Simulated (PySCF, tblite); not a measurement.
# C₂H₆Se₂: NMR shieldings, spin-spin couplings, relativistic core levels, part 3 of 3

tblite 0.8.0 and PySCF 2.14.0. Atoms count from 0. The steps go on from the part before.

### Step 13. Relativistic core levels: PBE0/pcJ-1 Se:dyall-v2z, spin-free

What the job is given:

```
{"job": {"kind": "hxps", "xc": "PBE0", "basis": {"default": "pcJ-1", "Se": "dyall-v2z"}, "rel": "sf", "holes": [[1, "3d"]]}, "charge": 0, "multiplicity": 1}
C      2.007186     0.020872    -0.007942
Se     0.758573     1.517940     0.045673
Se    -1.064931     0.507003     1.049898
C     -1.964970    -0.228523    -0.516210
H      2.935611     0.408006    -0.453903
H      1.613816    -0.790006    -0.634146
H      2.208891    -0.341413     1.007753
H     -2.198232     0.573529    -1.227410
H     -1.347237    -0.999332    -0.994184
H     -2.899206    -0.681690    -0.152364
```

Level: PBE0/pcJ-1 Se:dyall-v2z core ionisation, delta-SCF with one localised hole, spin-free X2C, Gaussian nuclei, gas phase.

Standard output:

```text
spin-free SCF
coarse grid: 39856 points
cycle   1  E = -4939.0329530144  dE = -3.315e-02  |g| = 3.590e-01  |ddm| = 2.637e+00
cycle   2  E = -4939.0353738760  dE = -2.421e-03  |g| = 2.462e-01  |ddm| = 3.755e-01
cycle   3  E = -4939.0449527085  dE = -9.579e-03  |g| = 1.022e-01  |ddm| = 2.034e-01
cycle   4  E = -4939.0472358970  dE = -2.283e-03  |g| = 2.294e-02  |ddm| = 1.077e-01
cycle   5  E = -4939.0473949553  dE = -1.591e-04  |g| = 3.872e-03  |ddm| = 3.242e-02
cycle   6  E = -4939.0473971134  dE = -2.158e-06  |g| = 8.193e-04  |ddm| = 3.053e-03
final grid: 80800 points
cycle   7  E = -4939.0475852668  dE = -1.110e-07  |g| = 1.266e-03  |ddm| = 1.387e-03
cycle   8  E = -4939.0475851135  dE =  1.533e-07  |g| = 1.224e-03  |ddm| = 1.517e-03
cycle   9  E = -4939.0475854322  dE = -3.186e-07  |g| = 2.678e-04  |ddm| = 1.092e-03
cycle  10  E = -4939.0475854487  dE = -1.659e-08  |g| = 1.388e-04  |ddm| = 2.851e-04
cycle  11  E = -4939.0475854506  dE = -1.816e-09  |g| = 3.032e-06  |ddm| = 7.452e-05
converged SCF energy = -4939.0475854506
two-component SCF
cycle   1  E = -4939.0475854501  dE = -4.939e+03  |FDS-SDF| = 3.032e-06
cycle   2  E = -4939.0475854501  dE = -6.366e-12  |FDS-SDF| = 2.365e-06
converged, E = -4939.0475854501

Field gradients (au) and densities at the nuclei (bohr^-3)
atom        Vxx        Vyy        Vzz        centre      nuclear mean
  0 C     -0.0988    -0.1373     0.2361        125.785        125.782
  1 Se     1.8121     5.2130    -7.0251      36601.722      36553.472
  2 Se     1.8103     5.2133    -7.0236      36601.722      36553.473
  3 C     -0.0990    -0.1374     0.2364        125.785        125.783
  4 H     -0.1355    -0.1486     0.2841          0.467          0.467
  5 H     -0.1402    -0.1481     0.2883          0.471          0.471
  6 H     -0.1399    -0.1473     0.2872          0.470          0.470
  7 H     -0.1398    -0.1473     0.2872          0.470          0.470
  8 H     -0.1404    -0.1481     0.2885          0.471          0.471
  9 H     -0.1356    -0.1486     0.2842          0.467          0.467
without picture change
  1 Se                          -7.2511                     58353.925
  2 Se                          -7.2495                     58353.926

Core orbital energies (eV)
atom   shell        mean    spread
  1 Se 1s       -12551.303   0.000
  1 Se 2s        -1627.457   0.000
  1 Se 3s         -222.014   0.000
  1 Se 4s          -20.288   0.000
  1 Se 2p1/2     -1430.259   0.000
  1 Se 2p3/2     -1430.185   0.080
  1 Se 3p1/2      -159.897   0.000
  1 Se 3p3/2      -159.635   0.279
  1 Se 3d3/2       -57.004   0.015
  1 Se 3d5/2       -56.674   0.148
  2 Se 1s       -12551.302   0.000
  2 Se 2s        -1627.457   0.000
  2 Se 3s         -222.014   0.000
  2 Se 4s          -20.287   0.000
  2 Se 2p1/2     -1430.259   0.000
  2 Se 2p3/2     -1430.184   0.080
  2 Se 3p1/2      -159.897   0.000
  2 Se 3p3/2      -159.634   0.279
  2 Se 3d3/2       -57.003   0.015
  2 Se 3d5/2       -56.674   0.149

hole in 3d5/2 of atom 1
cycle   1  E = -4936.4335359358  dE = -4.936e+03  |FDS-SDF| = 2.094e+00
cycle   2  E = -4936.4134705169  dE =  2.007e-02  |FDS-SDF| = 2.332e+00
cycle   3  E = -4936.7953507379  dE = -3.819e-01  |FDS-SDF| = 1.379e-01
cycle   4  E = -4936.7963854542  dE = -1.035e-03  |FDS-SDF| = 9.764e-02
cycle   5  E = -4936.7977856310  dE = -1.400e-03  |FDS-SDF| = 9.052e-03
cycle   6  E = -4936.7978371240  dE = -5.149e-05  |FDS-SDF| = 5.666e-03
cycle   7  E = -4936.7979144086  dE = -7.728e-05  |FDS-SDF| = 6.853e-03
cycle   8  E = -4936.7977970076  dE =  1.174e-04  |FDS-SDF| = 3.164e-03
cycle   9  E = -4936.7977825196  dE =  1.449e-05  |FDS-SDF| = 1.482e-03
cycle  10  E = -4936.7977833525  dE = -8.330e-07  |FDS-SDF| = 6.156e-04
cycle  11  E = -4936.7977844983  dE = -1.146e-06  |FDS-SDF| = 7.603e-04
cycle  12  E = -4936.7977840157  dE =  4.826e-07  |FDS-SDF| = 6.504e-04
cycle  13  E = -4936.7977830892  dE =  9.265e-07  |FDS-SDF| = 2.498e-04
cycle  14  E = -4936.7977830941  dE = -4.919e-09  |FDS-SDF| = 1.462e-04
converged, E = -4936.7977830941

Core binding energies (eV)
atom   line    delta-SCF   -orbital   splitting
  1 Se 3d         61.269      56.81         -
```

Run time: 1.8 min. Hardware: 1 thread of Arm Neoverse V2, shared host; peak memory 1.4 GiB.

### Step 14. Relativistic core levels: PBE0/pcJ-1 Se:dyall-v2z, non-relativistic

Settings changed since step 13:

```diff
@@ -1,2 +1,2 @@
-{"job": {"kind": "hxps", "xc": "PBE0", "basis": {"default": "pcJ-1", "Se": "dyall-v2z"}, "rel": "sf", "holes": [[1, "3d"]]}, "charge": 0, "multiplicity": 1}
+{"job": {"kind": "hxps", "xc": "PBE0", "basis": {"default": "pcJ-1", "Se": "dyall-v2z"}, "rel": "nr", "holes": [[1, "3d"]]}, "charge": 0, "multiplicity": 1}
 C      2.007186     0.020872    -0.007942
```

Method: PBE0/pcJ-1 Se:dyall-v2z core ionisation, delta-SCF with one localised hole, non-relativistic, Gaussian nuclei, gas phase.

Standard output:

```text
non-relativistic SCF
coarse grid: 39856 points
cycle   1  E = -4882.2392376865  dE = -3.620e+01  |g| = 2.884e+00  |ddm| = 2.766e+00
cycle   2  E = -4882.2389506023  dE =  2.871e-04  |g| = 1.292e+00  |ddm| = 4.834e-01
cycle   3  E = -4882.2775248066  dE = -3.857e-02  |g| = 6.443e-01  |ddm| = 5.407e-01
cycle   4  E = -4882.3031434190  dE = -2.562e-02  |g| = 8.837e-02  |ddm| = 3.381e-01
cycle   5  E = -4882.3051258415  dE = -1.982e-03  |g| = 1.835e-02  |ddm| = 9.681e-02
cycle   6  E = -4882.3051946540  dE = -6.881e-05  |g| = 2.662e-03  |ddm| = 1.316e-02
cycle   7  E = -4882.3051962011  dE = -1.547e-06  |g| = 4.093e-04  |ddm| = 3.429e-03
final grid: 80800 points
cycle   8  E = -4882.3051230368  dE = -5.910e-08  |g| = 3.795e-04  |ddm| = 1.043e-03
cycle   9  E = -4882.3051230406  dE = -3.861e-09  |g| = 3.602e-04  |ddm| = 7.101e-04
cycle  10  E = -4882.3051230730  dE = -3.238e-08  |g| = 3.789e-05  |ddm| = 3.487e-04
cycle  11  E = -4882.3051230731  dE = -1.173e-10  |g| = 4.816e-06  |ddm| = 2.245e-05
converged SCF energy = -4882.3051230731
two-component SCF
cycle   1  E = -4882.3051230731  dE = -4.882e+03  |FDS-SDF| = 4.816e-06
cycle   2  E = -4882.3051230731  dE =  4.547e-11  |FDS-SDF| = 4.391e-06
converged, E = -4882.3051230731

Field gradients (au) and densities at the nuclei (bohr^-3)
atom        Vxx        Vyy        Vzz        centre      nuclear mean
  0 C     -0.0992    -0.1371     0.2364        125.211        125.208
  1 Se     1.6048     4.9938    -6.5986      26787.156      26766.781
  2 Se     1.6029     4.9941    -6.5971      26787.157      26766.782
  3 C     -0.0995    -0.1372     0.2367        125.211        125.208
  4 H     -0.1354    -0.1486     0.2840          0.467          0.467
  5 H     -0.1400    -0.1483     0.2883          0.471          0.471
  6 H     -0.1397    -0.1474     0.2871          0.470          0.470
  7 H     -0.1397    -0.1474     0.2871          0.469          0.469
  8 H     -0.1402    -0.1482     0.2885          0.471          0.471
  9 H     -0.1354    -0.1487     0.2841          0.467          0.467

Core orbital energies (eV)
atom   shell        mean    spread
  1 Se 1s       -12359.899   0.000
  1 Se 2s        -1583.284   0.000
  1 Se 3s         -214.734   0.000
  1 Se 4s          -19.914   0.000
  1 Se 2p1/2     -1420.278   0.000
  1 Se 2p3/2     -1420.203   0.078
  1 Se 3p1/2      -158.375   0.000
  1 Se 3p3/2      -158.110   0.273
  1 Se 3d3/2       -58.394   0.014
  1 Se 3d5/2       -58.071   0.149
  2 Se 1s       -12359.899   0.000
  2 Se 2s        -1583.284   0.000
  2 Se 3s         -214.734   0.000
  2 Se 4s          -19.913   0.000
  2 Se 2p1/2     -1420.278   0.000
  2 Se 2p3/2     -1420.203   0.078
  2 Se 3p1/2      -158.374   0.000
  2 Se 3p3/2      -158.109   0.273
  2 Se 3d3/2       -58.394   0.015
  2 Se 3d5/2       -58.071   0.150

hole in 3d5/2 of atom 1
cycle   1  E = -4879.6376366206  dE = -4.880e+03  |FDS-SDF| = 2.098e+00
cycle   2  E = -4879.6211479148  dE =  1.649e-02  |FDS-SDF| = 2.310e+00
cycle   3  E = -4879.9991209152  dE = -3.780e-01  |FDS-SDF| = 1.367e-01
cycle   4  E = -4880.0001499737  dE = -1.029e-03  |FDS-SDF| = 9.777e-02
cycle   5  E = -4880.0016269383  dE = -1.477e-03  |FDS-SDF| = 9.185e-03
cycle   6  E = -4880.0016800032  dE = -5.306e-05  |FDS-SDF| = 5.757e-03
cycle   7  E = -4880.0017631361  dE = -8.313e-05  |FDS-SDF| = 7.151e-03
cycle   8  E = -4880.0016372039  dE =  1.259e-04  |FDS-SDF| = 3.154e-03
cycle   9  E = -4880.0016245212  dE =  1.268e-05  |FDS-SDF| = 1.528e-03
cycle  10  E = -4880.0016255831  dE = -1.062e-06  |FDS-SDF| = 6.328e-04
cycle  11  E = -4880.0016269670  dE = -1.384e-06  |FDS-SDF| = 8.726e-04
cycle  12  E = -4880.0016256324  dE =  1.335e-06  |FDS-SDF| = 5.289e-04
cycle  13  E = -4880.0016251306  dE =  5.018e-07  |FDS-SDF| = 1.937e-04
cycle  14  E = -4880.0016251577  dE = -2.706e-08  |FDS-SDF| = 1.607e-04
converged, E = -4880.0016251577

Core binding energies (eV)
atom   line    delta-SCF   -orbital   splitting
  1 Se 3d         62.726      58.20         -
```

Wall time 100 s (1 thread of Arm Neoverse V2, shared host); peak memory 1.2 GiB.

### Step 15. NMR shieldings: PBE0/pcJ-1 Se:dyall-v2z (no two-electron spin-orbit screening), spin–orbit

Settings changed since step 14:

```diff
@@ -1,2 +1,2 @@
-{"job": {"kind": "hxps", "xc": "PBE0", "basis": {"default": "pcJ-1", "Se": "dyall-v2z"}, "rel": "nr", "holes": [[1, "3d"]]}, "charge": 0, "multiplicity": 1}
+{"job": {"kind": "hnmr", "xc": "PBE0", "basis": {"default": "pcJ-1", "Se": "dyall-v2z"}, "rel": "so", "snso": false}, "charge": 0, "multiplicity": 1}
 C      2.007186     0.020872    -0.007942
```

Level: PBE0/pcJ-1 Se:dyall-v2z GIAO NMR shielding, X2C with spin-orbit coupling, one-electron part alone, Gaussian nuclei, gas phase.

Standard output:

```text
spin-free SCF
coarse grid: 39856 points
cycle   1  E = -4939.0329530144  dE = -3.315e-02  |g| = 3.590e-01  |ddm| = 2.637e+00
cycle   2  E = -4939.0353738760  dE = -2.421e-03  |g| = 2.462e-01  |ddm| = 3.755e-01
cycle   3  E = -4939.0449527085  dE = -9.579e-03  |g| = 1.022e-01  |ddm| = 2.034e-01
cycle   4  E = -4939.0472358970  dE = -2.283e-03  |g| = 2.294e-02  |ddm| = 1.077e-01
cycle   5  E = -4939.0473949553  dE = -1.591e-04  |g| = 3.872e-03  |ddm| = 3.242e-02
cycle   6  E = -4939.0473971134  dE = -2.158e-06  |g| = 8.193e-04  |ddm| = 3.053e-03
final grid: 80800 points
cycle   7  E = -4939.0475852668  dE = -1.110e-07  |g| = 1.266e-03  |ddm| = 1.387e-03
cycle   8  E = -4939.0475851135  dE =  1.533e-07  |g| = 1.224e-03  |ddm| = 1.517e-03
cycle   9  E = -4939.0475854322  dE = -3.186e-07  |g| = 2.678e-04  |ddm| = 1.092e-03
cycle  10  E = -4939.0475854487  dE = -1.659e-08  |g| = 1.388e-04  |ddm| = 2.851e-04
cycle  11  E = -4939.0475854506  dE = -1.816e-09  |g| = 3.032e-06  |ddm| = 7.452e-05
converged SCF energy = -4939.0475854506
two-component SCF
cycle   1  E = -4938.9224283451  dE = -4.939e+03  |FDS-SDF| = 2.919e+01
cycle   2  E = -4939.1937214270  dE = -2.713e-01  |FDS-SDF| = 1.323e-01
cycle   3  E = -4939.1940267390  dE = -3.053e-04  |FDS-SDF| = 6.270e-03
cycle   4  E = -4939.1940587260  dE = -3.199e-05  |FDS-SDF| = 3.141e-03
cycle   5  E = -4939.1940643453  dE = -5.619e-06  |FDS-SDF| = 1.810e-03
cycle   6  E = -4939.1940673601  dE = -3.015e-06  |FDS-SDF| = 3.713e-04
cycle   7  E = -4939.1940675928  dE = -2.328e-07  |FDS-SDF| = 2.101e-04
cycle   8  E = -4939.1940676150  dE = -2.217e-08  |FDS-SDF| = 5.781e-05
converged, E = -4939.1940676150

Field gradients (au) and densities at the nuclei (bohr^-3)
atom        Vxx        Vyy        Vzz        centre      nuclear mean
  0 C     -0.0985    -0.1369     0.2355        125.785        125.783
  1 Se     1.8135     5.2003    -7.0138      36604.642      36556.392
  2 Se     1.8117     5.2006    -7.0123      36604.642      36556.393
  3 C     -0.0988    -0.1370     0.2358        125.785        125.783
  4 H     -0.1355    -0.1486     0.2841          0.467          0.467
  5 H     -0.1402    -0.1481     0.2883          0.471          0.471
  6 H     -0.1400    -0.1473     0.2872          0.470          0.470
  7 H     -0.1399    -0.1473     0.2872          0.470          0.470
  8 H     -0.1404    -0.1481     0.2885          0.471          0.471
  9 H     -0.1356    -0.1486     0.2842          0.467          0.467
without picture change
  1 Se                          -7.2401                     58353.428
  2 Se                          -7.2385                     58353.429

Core orbital energies (eV)
atom   shell        mean    spread
  1 Se 1s       -12551.128   0.000
  1 Se 2s        -1627.418   0.000
  1 Se 3s         -222.003   0.000
  1 Se 4s          -20.285   0.000
  1 Se 2p1/2     -1459.954   0.000
  1 Se 2p3/2     -1415.696   0.069
  1 Se 3p1/2      -163.986   0.000
  1 Se 3p3/2      -157.639   0.243
  1 Se 3d3/2       -57.563   0.284
  1 Se 3d5/2       -56.292   0.368
  2 Se 1s       -12551.128   0.000
  2 Se 2s        -1627.418   0.000
  2 Se 3s         -222.003   0.000
  2 Se 4s          -20.284   0.000
  2 Se 2p1/2     -1459.953   0.000
  2 Se 2p3/2     -1415.695   0.069
  2 Se 3p1/2      -163.986   0.000
  2 Se 3p3/2      -157.638   0.243
  2 Se 3d3/2       -57.563   0.284
  2 Se 3d5/2       -56.292   0.368

Shielding tensors (ppm)
atom      isotropic    diamagn.    paramagn.     s11        s22        s33       span
  0 C       177.35      248.81      -71.47     150.43     181.48     200.14      49.72
  1 Se     1753.79     2873.86    -1120.07    1358.25    1669.05    2234.07     875.82
  2 Se     1756.98     2873.86    -1116.88    1366.80    1669.76    2234.37     867.57
  3 C       177.18      248.82      -71.64     149.70     181.83     200.01      50.32
  4 H        29.19       28.77        0.42      22.58      25.64      39.35      16.77
  5 H        28.73       29.60       -0.87      22.70      27.29      36.20      13.50
  6 H        28.75       29.00       -0.26      23.19      26.31      36.74      13.56
  7 H        28.77       28.95       -0.18      23.17      26.42      36.72      13.56
  8 H        28.70       29.57       -0.87      22.74      27.17      36.20      13.46
  9 H        29.18       28.78        0.40      22.56      25.63      39.33      16.77
```

Run time: 3 min. Hardware: 1 thread of Arm Neoverse V2, shared host; peak memory 1.6 GiB.

Key values:

```csv
quantity,value
energy from spin-orbit coupling,-0.1465 Eh
```

### Step 16. Shieldings side by side

```csv
run,Se2,Se1,C0,C3,H4,H9,H7,time
"step 5, PBE0/pcJ-1 Se:dyall-v2z, spin–orbit",1752.6,1749.4,176.6,176.5,29.2,29.2,28.8,2.9 min
"step 8, PBE0/pcJ-1 Se:dyall-v2z, non-relativistic",1501.2,1498.2,164.4,164.2,29.8,29.8,29.3,50 s
"step 10, PBE0/pcJ-1 Se:dyall-v2z, spin-free",1435.2,1432.1,162.8,162.6,29.8,29.8,29.2,54 s
"step 11, PBE0/pcJ-1 Se:dyall-v2z, spin-free with spin-dependent field terms",1675.3,1672.1,164.0,163.8,29.8,29.8,29.2,2.4 min
"step 15, PBE0/pcJ-1 Se:dyall-v2z (no two-electron spin-orbit screening), spin–orbit (one-electron part alone)",1757.0,1753.8,177.3,177.2,29.2,29.2,28.8,3 min
```

### Step 17. Summary of results

The summary covers parts 1 to 3.

```
                                                                                                                                       quantity                                           value
                                                                                                      strongest single infrared mode (GFN2-xTB)                             856 cm⁻¹, 58 km/mol
                                                                                                                   zero-point energy (GFN2-xTB)                                   45.5 kcal/mol
                                                                                                                                    point group                                              C2
                                                                                                           rotational constants (main isotopes)                            5.21, 1.46, 1.41 GHz
                                                                  energy from spin-orbit coupling (step 5, PBE0/pcJ-1 Se:dyall-v2z, spin–orbit)                                      -0.1288 Eh
                                                                                       shieldings (step 5, PBE0/pcJ-1 Se:dyall-v2z, spin–orbit)  C0 176.6, Se1 1749.4, Se2 1752.6, C3 176.5 ppm
                                                                  energy from spin-orbit coupling (step 6, PBE0/pcJ-1 Se:dyall-v2z, spin–orbit)                                      -0.1288 Eh
                                                                         largest reduced coupling (step 6, PBE0/pcJ-1 Se:dyall-v2z, spin–orbit)       Se1–C0: J = -104.2 Hz, K = -180·10¹⁹ T²/J
                                                                         Se1 3d5/2 binding energy (step 7, PBE0/pcJ-1 Se:dyall-v2z, spin–orbit)                          61.2 eV, 3d3/2 62.1 eV
                                                                  energy from spin-orbit coupling (step 7, PBE0/pcJ-1 Se:dyall-v2z, spin–orbit)                                      -0.1288 Eh
                                                                                 shieldings (step 8, PBE0/pcJ-1 Se:dyall-v2z, non-relativistic)  C0 164.4, Se1 1498.2, Se2 1501.2, C3 164.2 ppm
                                                                   largest reduced coupling (step 9, PBE0/pcJ-1 Se:dyall-v2z, non-relativistic)        Se1–C0: J = -91.9 Hz, K = -159·10¹⁹ T²/J
                                                                                       shieldings (step 10, PBE0/pcJ-1 Se:dyall-v2z, spin-free)  C0 162.8, Se1 1432.1, Se2 1435.2, C3 162.6 ppm
                                                       shieldings (step 11, PBE0/pcJ-1 Se:dyall-v2z, spin-free with spin-dependent field terms)  C0 164.0, Se1 1672.1, Se2 1675.3, C3 163.8 ppm
                                                                         largest reduced coupling (step 12, PBE0/pcJ-1 Se:dyall-v2z, spin-free)       Se1–C0: J = -111.3 Hz, K = -192·10¹⁹ T²/J
                                                                            Se1 3d binding energy (step 13, PBE0/pcJ-1 Se:dyall-v2z, spin-free)                                         61.3 eV
                                                                     Se1 3d binding energy (step 14, PBE0/pcJ-1 Se:dyall-v2z, non-relativistic)                                         62.7 eV
energy from spin-orbit coupling (step 15, PBE0/pcJ-1 Se:dyall-v2z (no two-electron spin-orbit screening), spin–orbit (one-electron part alone))                                      -0.1465 Eh
                     shieldings (step 15, PBE0/pcJ-1 Se:dyall-v2z (no two-electron spin-orbit screening), spin–orbit (one-electron part alone))  C0 177.3, Se1 1753.8, Se2 1757.0, C3 177.2 ppm
```

**Reading.** All 24 modes are real, so the xTB geometry is a minimum. The strongest single mode, at 856 cm⁻¹, is spread over many atoms; the largest shares are those of H9, H4. GFN2-xTB is a fitted tight-binding method: band positions and strengths are rough. Its intensities can rank the bands wrongly. Relaxing lowered the energy by 0.098 eV in 7 steps; the close pair that moved most is C0–Se1, from 2.005 to 1.950 Å (PBE0/def2-SVP). Se2 (with its equivalent atoms) moves most between the runs, by 322 ppm; the labels say what changes from run to run.
